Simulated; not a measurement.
# InAsS3: what a guessed cell relaxes into

Where does this trial cell of InAsS3 go when cell and atoms are let free?

Method: DFT PBE, scalar-relativistic, plane waves, PAW.

## (1) The starting structure

Symmetry: I4mm, No. 107, tetragonal system. Conventional cell: a = 4.628 Å, b = 4.628 Å, c = 10.769 Å, α = 90.00°, β = 90.00°, γ = 90.00°. In (site symmetry 4mm) has 12 S at 3.38 to 3.60 Å and 5 As at 3.69 Å as nearest neighbours. As (site symmetry 4mm) is surrounded by 5 S at 2.53 to 2.55 Å. S (site symmetry 4mm) is surrounded by 1 As at 2.53 Å and 4 S at 2.92 Å and 4 In at 3.38 Å. S (site symmetry 2mm) has 2 As at 2.55 Å and 6 S at 2.92 to 3.27 Å and 4 In at 3.50 to 3.60 Å as nearest neighbours.

Structure file:

```cif
data_structure
_symmetry_space_group_name_H-M 'P 1'
_symmetry_Int_Tables_number 1
_cell_length_a 6.3011
_cell_length_b 6.3011
_cell_length_c 6.3011
_cell_angle_alpha 136.905
_cell_angle_beta 136.905
_cell_angle_gamma 62.584
_cell_volume 115.35
loop_
_atom_site_label
_atom_site_type_symbol
_atom_site_fract_x
_atom_site_fract_y
_atom_site_fract_z
_atom_site_occupancy
In1 In 0.00438 0.00438 0.00000 1
As1 As 0.66168 0.66168 0.00000 1
S1 S 0.42686 0.42686 0.00000 1
S2 S 0.26104 0.76104 0.50000 1
S3 S 0.76104 0.26104 0.50000 1
```

A structure generator made this guess: species swapped into a database cell of NdCoSi3 (I4mm, No. 107), with In on the Nd sites, As on the Co sites and S on the Si sites. Its size is a rough estimate.

## (2) Probe: one point on a coarse mesh

File input.yaml:

```yaml
crystal:
  lattice:
    - [-2.31420147, 2.31420147, 5.38450442]
    - [2.31420147, -2.31420147, 5.38450442]
    - [2.31420147, 2.31420147, -5.38450442]
  atoms:
    - { symbol: In, position: [0.00438066, 0.00438066, 0.0] }
    - { symbol: As, position: [0.66168272, 0.66168272, 0.0] }
    - { symbol: S, position: [0.42685589, 0.42685589, 0.0] }
    - { symbol: S, position: [0.26104037, 0.76104037, 0.5] }
    - { symbol: S, position: [0.76104037, 0.26104037, 0.5] }
basis:
  ecutwfc: 420
kpoints:
  mp_grid: { grid: [6, 6, 6] }
hamiltonian:
  xc: pbe
scf:
  occupations: { method: gaussian, width: 0.1 }
  lower_state_search: "off"
output:
  forces: true
  stress: true
  eigenvalues: true
```

Run with:

```bash
$ dft run input.yaml --threads 1 --pin off --max-ram 2560MiB --backend cpu --events-out ev --progress --plain --runs-dir out
```

Standard output, cut to the lines that bear on the results:

```text
Warning: RAYON_NUM_THREADS=1 ignored (pool sized by the plan → 1); use --threads N
[...]
Pseudopotentials: kind: paw
Pseudopotential: In, paw, valence charge 13, recommended cutoff 420 eV (normal), In.paw
Pseudopotential: As, paw, valence charge 15, recommended cutoff 420 eV (normal), As.paw
Pseudopotential: S, paw, valence charge 6, recommended cutoff 420 eV (normal), S.paw
Functional definition: PBE
[...]
Crystal: 5 atoms, lattice volume = 115.347 Å³
Basis set: ecut = 420 eV, 2257 PW (Γ), exchange–correlation on 90×90×90 points (8 copies of the dense FFT grid, shifted against one another)
Bands: 28, of which v1, the nominal top of the filled ones, is band 23 counted from 1 (22 counted from 0)
Symmetry: 8 space group operations
[...]
SCF converged after 8 iterations
Free energy (F): -13158.228068 eV
[...]
E sigma→0 (E₀):  -13158.214770 eV
Entropy (-TS):   -0.026597 eV (-5.319 meV/atom)
Fermi energy:    6.889536 eV
[...]
--- Forces (eV/Å), atoms counted from 1 ---
  atom   1  In     0.00000000    -0.00000000     0.07938655
  atom   2  As    -0.00000000     0.00000000    -0.17715385
  atom   3  S      0.00000000    -0.00000000     2.15001761
  atom   4  S      0.00000000     0.00000000    -1.02612648
  atom   5  S     -0.00000000    -0.00000000    -1.02612648
[...]
--- Stress (GPa, compression-positive) ---
       -1.395445       0.000000       0.000000
        0.000000      -1.395445       0.000000
        0.000000      -0.000000      -4.255244
  P = ⅓ Tr σ = -2.3487 GPa (-23.487 kbar)
--- Band table (eV; the first three rows and the last of 30) ---
[... band rows left out ...]
[...]
```

Run time: 13 s. Hardware: 1 thread of Intel Xeon at 2.70GHz, shared host; peak memory 0.43 GiB.

The probe gives pressure -2.3 GPa, largest force 2.15 eV/Å, gap on this mesh none (metal). A cheap, loose relaxation comes first.

(Continued in part 2 of 4.)
